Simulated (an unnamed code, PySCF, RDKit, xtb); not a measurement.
# VSCl3: ranking a sample of isomers, part 2 of 2

A sample of isomers of VSCl3 is drawn. Aim: find which of them has the lowest free energy at 298.15 K, then its properties. The sample is small against all isomers, and the most stable one of this formula need not be in it. One structure proposed beforehand is put among the starts (marked given), to see whether the search confirms or beats it.

xtb, the unnamed code and PySCF; isolated molecules.

### Step 13. Density, orbitals and dipole (PBE0/def2-TZVPD)

File input.yaml:

```yaml
basis:
  gaussian:
    orbitals: def2-TZVPD
crystal:
  periodic: [false, false, false]
  atoms:
    - {symbol: Cl, position_ang: [1.776711, -1.347220, -0.624222]}
    - {symbol: Cl, position_ang: [-1.565067, -0.582093, -1.251694]}
    - {symbol: Cl, position_ang: [0.694237, 1.963363, -0.501502]}
    - {symbol: S, position_ang: [-0.241402, -0.261244, 1.769227]}
    - {symbol: V, position_ang: [0.164568, -0.057586, -0.144756]}
hamiltonian:
  xc: pbe0
output: {forces: true, orbitals: {seedname: orbitals}}
```

Launch:

```bash
dft run input.yaml --threads 2 --pin off --max-ram 5220MiB --events-out events.jsonl --progress --plain --runs-dir runs
```

Log, cut to the lines that bear on the results:

```text
Warning: RAYON_NUM_THREADS=2 ignored (pool sized by the plan → 2); use --threads N
Functional definition: PBE0
  name "PBE0"
[...]
1746 factors; their error is unknown
[...]
mean field -74075.75915333 eV, -2722.2339385318 hartree, gradient 8.5e-6 eV, S^2 0.000000; 0 other end points of the search recorded, 0 dependent functions left out
[...]
reference -74075.75921523 eV, -2722.2339408066 hartree; 45, 45 occupied and 187, 187 virtual orbitals, 1746 factors
Total energy: -74075.75921523 eV, -2722.2339408066 hartree
Atom 0 at     1.776711    -1.347220    -0.624222 Å, force     0.084839    -0.064720    -0.035818 eV/Å
Atom 1 at    -1.565067    -0.582093    -1.251694 Å, force    -0.086018    -0.025540    -0.067805 eV/Å
Atom 2 at     0.694237     1.963363    -0.501502 Å, force     0.029432     0.104479    -0.029631 eV/Å
Atom 3 at    -0.241402    -0.261244     1.769227 Å, force    -0.061663    -0.030963     0.290227 eV/Å
Atom 4 at     0.164568    -0.057586    -0.144756 Å, force     0.033410     0.016744    -0.156974 eV/Å
Dipole moment:    -0.016957    -0.008510     0.079963 e Å
```

Wall time 15 s (2 threads of Arm Neoverse V1, shared host); peak memory 0.99 GiB.

### Step 14. Frequencies after a tight-binding relaxation (GFN2-xTB)

File start.xyz:

```xyz
5
c378
Cl     1.776711    -1.347220    -0.624222
Cl    -1.565067    -0.582093    -1.251694
Cl     0.694237     1.963363    -0.501502
S     -0.241402    -0.261244     1.769227
V      0.164568    -0.057586    -0.144756
```

Launch:

```bash
xtb start.xyz --gfn 2 --ohess tight
```

Log, cut to the lines that bear on the results:

```text
* xtb version 6.7.1
[...]
          :  # basis functions                  50          :
[...]
          :  # electrons                        32          :
[...]
          :  Hamiltonian                  GFN2-xTB          :
[...]
          :  net charge                          0          :
          :  unpaired electrons                  0          :
[...]
   *** convergence criteria satisfied after 26 iterations ***
[...]
   *** GEOMETRY OPTIMIZATION CONVERGED AFTER 7 ITERATIONS ***
[...]
   *** convergence criteria satisfied after 3 iterations ***
[...]
         ::                     SUMMARY                     ::
         :::::::::::::::::::::::::::::::::::::::::::::::::::::
         :: total energy             -19.016465602833 Eh    ::
         :: gradient norm              0.000013849660 Eh/a0 ::
         :: HOMO-LUMO gap              1.877559495433 eV    ::
         ::.................................................::
         :: SCC energy               -19.065211464229 Eh    ::
         :: -> isotropic ES            0.012857369262 Eh    ::
         :: -> anisotropic ES         -0.001757453943 Eh    ::
         :: -> anisotropic XC         -0.004308191908 Eh    ::
         :: -> dispersion             -0.006643399047 Eh    ::
         :: repulsion energy           0.048745861396 Eh    ::
         :: add. restraining           0.000000000000 Eh    ::
         :: total charge              -0.000000000000 e     ::
         :::::::::::::::::::::::::::::::::::::::::::::::::::::
[...]
        16        2.0000           -0.4230642             -11.5122 (HOMO)
        17                         -0.3540654              -9.6346 (LUMO)
[...]
     #   Z          covCN         q      C6AA      α(0)
     1  17          0.789    -0.077   101.407    15.405
     2  17          0.789    -0.077   101.407    15.405
     3  17          0.789    -0.077   101.408    15.405
     4  16          0.877    -0.065   141.809    20.142
     5  23          3.164     0.296   129.589    21.631
[...]
          | TOTAL ENERGY              -19.016465602840 Eh   |
          | TOTAL ENTHALPY            -19.002527494540 Eh   |
          | TOTAL FREE ENERGY         -19.043020253610 Eh   |
          | GRADIENT NORM               0.000013835379 Eh/α |
[...]
```

### Step 15. Electronic excitations (TD-PBE0/def2-SVPD)

An in-house driver calls PySCF's response routines at TD-PBE0/def2-SVPD; it has no typed input.

Log:

```text
coarse grid: 32824 points
cycle   1  E = -2721.4880729903  dE =  3.852e-01  |g| = 3.067e-01  |ddm| = 3.775e+00
cycle   2  E = -2721.3471378555  dE =  1.409e-01  |g| = 8.241e-01  |ddm| = 8.310e-01
cycle   3  E = -2721.4314520948  dE = -8.431e-02  |g| = 6.863e-01  |ddm| = 8.426e-01
cycle   4  E = -2721.5132116385  dE = -8.176e-02  |g| = 1.440e-01  |ddm| = 3.245e-01
cycle   5  E = -2721.5169058182  dE = -3.694e-03  |g| = 5.252e-02  |ddm| = 1.146e-01
cycle   6  E = -2721.5176838456  dE = -7.780e-04  |g| = 4.608e-03  |ddm| = 5.403e-02
cycle   7  E = -2721.5176877263  dE = -3.881e-06  |g| = 3.031e-03  |ddm| = 4.902e-03
final grid: 60280 points
cycle   8  E = -2721.5175981459  dE =  7.162e-05  |g| = 1.902e-02  |ddm| = 1.242e-02
cycle   9  E = -2721.5145901343  dE =  3.008e-03  |g| = 1.215e-01  |ddm| = 8.027e-02
cycle  10  E = -2721.5176714996  dE = -3.081e-03  |g| = 1.435e-03  |ddm| = 7.047e-02
cycle  11  E = -2721.5176720284  dE = -5.288e-07  |g| = 5.550e-04  |ddm| = 1.468e-03
cycle  12  E = -2721.5176720978  dE = -6.935e-08  |g| = 1.261e-04  |ddm| = 3.812e-04
cycle  13  E = -2721.5176721021  dE = -4.330e-09  |g| = 8.731e-05  |ddm| = 2.027e-04
cycle  14  E = -2721.5176721037  dE = -1.570e-09  |g| = 3.587e-05  |ddm| = 7.287e-05
cycle  15  E = -2721.5176721040  dE = -2.819e-10  |g| = 5.939e-06  |ddm| = 2.885e-05
converged SCF energy = -2721.5176721040

Static polarisability (au): isotropic 99.462, principal 96.435 96.436 105.517

Singlet excitations
state   eV       nm        f      main configurations
  1   2.4759    500.8   0.00000   H->L 0.48, H-1->L+1 0.48
  2   2.7115    457.3   0.00288   H->L+1 0.44, H-1->L 0.44
  3   2.7115    457.3   0.00288   H-1->L+1 0.44, H->L 0.44
  4   2.8101    441.2   0.00477   H-1->L 0.41, H->L+1 0.41
  5   3.3348    371.8   0.00000   H->L+3 0.44, H-1->L+2 0.44
  6   3.5124    353.0   0.00047   H->L+2 0.31, H-1->L+3 0.31, H-1->L+2 0.12
  7   3.5124    353.0   0.00047   H-1->L+2 0.31, H->L+3 0.31, H-1->L+3 0.12
  8   3.7754    328.4   0.00070   H-3->L 0.61, H-6->L 0.09

Triplet excitations (Tamm-Dancoff, eV): 1.9679 2.2057 2.2058
```

The roots found:

```csv
excited state,energy (eV),strength
1,2.476,0.0000
2,2.712,0.0029
3,2.712,0.0029
4,2.810,0.0048
5,3.335,0.0000
6,3.512,0.0005
7,3.512,0.0005
8,3.775,0.0007
```

### Step 16. NMR shieldings (GIAO PBE0/pcSseg-1)

An in-house driver calls PySCF's response routines at GIAO PBE0/pcSseg-1; it has no typed input.

Log:

```text
coarse grid: 32824 points
cycle   1  E = -2721.9653206774  dE =  3.963e-01  |g| = 3.080e-01  |ddm| = 3.082e+00
cycle   2  E = -2721.9009112717  dE =  6.441e-02  |g| = 6.308e-01  |ddm| = 9.035e-01
cycle   3  E = -2721.8808135186  dE =  2.010e-02  |g| = 8.632e-01  |ddm| = 7.512e-01
cycle   4  E = -2721.9886003342  dE = -1.078e-01  |g| = 1.333e-01  |ddm| = 2.902e-01
cycle   5  E = -2721.9916845561  dE = -3.084e-03  |g| = 5.209e-02  |ddm| = 1.085e-01
cycle   6  E = -2721.9923409437  dE = -6.564e-04  |g| = 7.334e-03  |ddm| = 4.780e-02
cycle   7  E = -2721.9923525730  dE = -1.163e-05  |g| = 1.016e-03  |ddm| = 5.566e-03
cycle   8  E = -2721.9923530305  dE = -4.576e-07  |g| = 9.204e-04  |ddm| = 1.927e-03
final grid: 60280 points
cycle   9  E = -2721.9924174941  dE =  5.672e-06  |g| = 5.831e-03  |ddm| = 3.502e-03
cycle  10  E = -2721.9921654825  dE =  2.520e-04  |g| = 3.857e-02  |ddm| = 2.131e-02
cycle  11  E = -2721.9924234291  dE = -2.579e-04  |g| = 4.078e-04  |ddm| = 1.837e-02
cycle  12  E = -2721.9924234845  dE = -5.535e-08  |g| = 3.863e-05  |ddm| = 4.411e-04
cycle  13  E = -2721.9924234865  dE = -2.046e-09  |g| = 2.162e-05  |ddm| = 1.215e-04
cycle  14  E = -2721.9924234870  dE = -4.311e-10  |g| = 1.584e-05  |ddm| = 7.264e-05
converged SCF energy = -2721.9924234870

GIAO shielding tensors (ppm)
atom      isotropic    diamagn.    paramagn.     s11        s22        s33       span
  0 Cl       8.324    1147.664   -1139.340   -917.914    333.296    609.589   1527.502
  1 Cl       8.324    1147.844   -1139.520   -917.911    333.288    609.594   1527.504
  2 Cl       8.311    1147.802   -1139.491   -917.954    333.317    609.570   1527.524
  3 S    -1850.679    1057.505   -2908.183  -2994.364  -2994.348    436.676   3431.040
  4 V    -3225.512    1714.073   -4939.585  -3789.850  -3789.841  -2096.844   1693.006
```

Isotropic shieldings, averaged over atoms that the bond graph makes equivalent (absolute, not shifts):

| atoms | shielding (ppm) |
| --- | --- |
| Cl1, Cl2, Cl3 | 8.3 |
| S4 | -1850.7 |
| V5 | -3225.5 |

### Step 17. The cation at the same geometry (PBE0/def2-TZVPD)

File input.yaml:

```yaml
crystal:
  periodic: [false, false, false]
  atoms:
    - symbol: Cl
      position_ang: [1.776711, -1.347220, -0.624222]
    - symbol: Cl
      position_ang: [-1.565067, -0.582093, -1.251694]
    - symbol: Cl
      position_ang: [0.694237, 1.963363, -0.501502]
    - symbol: S
      position_ang: [-0.241402, -0.261244, 1.769227]
    - symbol: V
      position_ang: [0.164568, -0.057586, -0.144756]
basis:
  gaussian: {orbitals: def2-TZVPD}
total_charge: 1
magnetization: {spin_polarized: true, initial_magnetization: 1}
hamiltonian: {xc: {name: PBE0}}
```

Launch:

```bash
dft run input.yaml --threads 2 --pin off --max-ram 5220MiB --events-out events.jsonl --progress --plain --runs-dir runs
```

Log, cut to the lines that bear on the results:

```text
Warning: RAYON_NUM_THREADS=2 ignored (pool sized by the plan → 2); use --threads N
[... 2 set-up lines as earlier in the session ...]
[...]
1746 factors; their error is unknown
[...]
mean field -74065.33921682 eV, -2721.8510129280 hartree, gradient 3.9e-6 eV, S^2 0.783595; 12 other end points of the search recorded, 0 dependent functions left out
reference -74065.33927797 eV, -2721.8510151753 hartree; 45, 44 occupied and 187, 188 virtual orbitals, 1746 factors
Total energy: -74065.33927797 eV, -2721.8510151753 hartree
```

It took 5.5 min on 2 threads of Arm Neoverse V1, shared host; peak memory 1.7 GiB.

Difference from the parent: 10.42 eV.

### Step 18. The anion at the same geometry (PBE0/def2-TZVPD)

File input.yaml:

```yaml
crystal:
  periodic: [false, false, false]
  atoms:
    - {symbol: Cl, position_ang: [1.776711, -1.347220, -0.624222]}
    - {symbol: Cl, position_ang: [-1.565067, -0.582093, -1.251694]}
    - {symbol: Cl, position_ang: [0.694237, 1.963363, -0.501502]}
    - {symbol: S, position_ang: [-0.241402, -0.261244, 1.769227]}
    - {symbol: V, position_ang: [0.164568, -0.057586, -0.144756]}
basis:
  gaussian:
    orbitals: def2-TZVPD
total_charge: -1
magnetization:
  spin_polarized: true
  initial_magnetization: 1
hamiltonian:
  xc: {name: PBE0}
scf:
  lower_state_search: "off"
```

Launch:

```bash
dft run input.yaml --threads 2 --pin off --max-ram 5220MiB --events-out events.jsonl --progress --plain --runs-dir runs
```

Log, cut to the lines that bear on the results:

```text
Warning: RAYON_NUM_THREADS=2 ignored (pool sized by the plan → 2); use --threads N
[... 2 set-up lines as earlier in the session ...]
[...]
1746 factors; their error is unknown
[...]
mean field -74078.85862656 eV, -2722.3478420721 hartree, gradient 4.4e-6 eV, S^2 0.772431; 0 other end points of the search recorded, 0 dependent functions left out
reference -74078.85867830 eV, -2722.3478439737 hartree; 46, 45 occupied and 186, 187 virtual orbitals, 1746 factors
Total energy: -74078.85867830 eV, -2722.3478439737 hartree
Checks for a lower state left out: stability, starts, cluster_reference, orbital_swaps, neighbouring_geometries, increment
```

Run time: 32 s. Hardware: 2 threads of Arm Neoverse V1, shared host; peak memory 1.3 GiB.

Parent less the species with the added electron: 3.10 eV.

### Step 19. The triplet at the same geometry (PBE0/def2-TZVPD)

input.yaml: that of step 18 with these lines changed.

```diff
@@ -9,11 +9,4 @@
 basis:
-  gaussian:
-    orbitals: def2-TZVPD
-total_charge: -1
-magnetization:
-  spin_polarized: true
-  initial_magnetization: 1
-hamiltonian:
-  xc: {name: PBE0}
-scf:
-  lower_state_search: "off"
+  gaussian: {orbitals: def2-TZVPD}
+magnetization: {spin_polarized: true, initial_magnetization: 2}
+hamiltonian: {xc: pbe0}
```

Launch:

```bash
dft run input.yaml --threads 2 --pin off --max-ram 5220MiB --events-out events.jsonl --progress --plain --runs-dir runs
```

Log, cut to the lines that bear on the results:

```text
Warning: RAYON_NUM_THREADS=2 ignored (pool sized by the plan → 2); use --threads N
[... 2 set-up lines as earlier in the session ...]
[...]
1746 factors; their error is unknown
[...]
mean field -74074.04858226 eV, -2722.1710762046 hartree, gradient 3.6e-6 eV, S^2 2.011311; 12 other end points of the search recorded, 0 dependent functions left out
reference -74074.04864474 eV, -2722.1710785008 hartree; 46, 44 occupied and 186, 188 virtual orbitals, 1746 factors
Total energy: -74074.04864474 eV, -2722.1710785008 hartree
```

Run time: 4.6 min. Hardware: 2 threads of Arm Neoverse V1, shared host; peak memory 1.9 GiB.

It lies 1.71 eV above the singlet.

### Step 20. Summary of results

The summary covers parts 1 to 2.

| quantity | value |
| --- | --- |
| lowest structure found | [S]=[V]([Cl])([Cl])[Cl], singlet, C3v |
| next finalist | [S]=[V]([Cl])([Cl])[Cl], triplet, 23.6 kcal/mol higher in G |
| share at equilibrium, among the finalists | 100.0 % |
| funnel | 5 starts, 1 minima at GFN2-xTB, 2 screening runs, 2 relaxed, 2 ranked |
| harmonic wavenumbers, lowest and highest (PBE0-D4/def2-SVP) | 128 and 669 cm⁻¹ |
| rotational constants, same geometry | 0.04365, 0.03915 cm⁻¹ |
| dipole moment (PBE0/def2-TZVPD) | 0.39 D |
| HOMO energy (PBE0/def2-TZVPD) | -8.64 eV |
| LUMO energy (PBE0/def2-TZVPD) | -4.21 eV |
| HOMO–LUMO gap (PBE0/def2-TZVPD) | 4.43 eV |
| lowest excitation (TD-PBE0/def2-SVPD) | 2.48 eV (f = 0.000) |
| lowest triplet excitation, same level, Tamm-Dancoff | 1.97 eV |
| vertical ionisation energy | 10.42 eV |
| vertical electron affinity | 3.10 eV |
| vertical triplet less singlet | +1.71 eV |

In words: The lowest structure found is `[S]=[V]([Cl])([Cl])[Cl]`. Among the finalists first place is clear (23.6 kcal/mol); structures outside the list aren't covered. r2SCAN-D4/def2-SVP and MP2/def2-SVP already put its bonding pattern lowest among the structures in one piece; HF/def2-SVP favours the triplet [S]=[V]([Cl])([Cl])[Cl]. A large T1 diagnostic among the finalists warns that one reference determinant may not suffice. It concerns: the winner; the finalist [S]=[V]([Cl])([Cl])[Cl] (triplet). The structure proposed beforehand is the winner. Lowest found is not proven lowest: the search is finite, and each finalist counts with one conformer. Only 1 drawn pattern was tried, so whole families of isomers are missing, and the result ranks this sample alone. The lowest isomer need not be the one that is made and kept in a bottle, which depends on barriers.
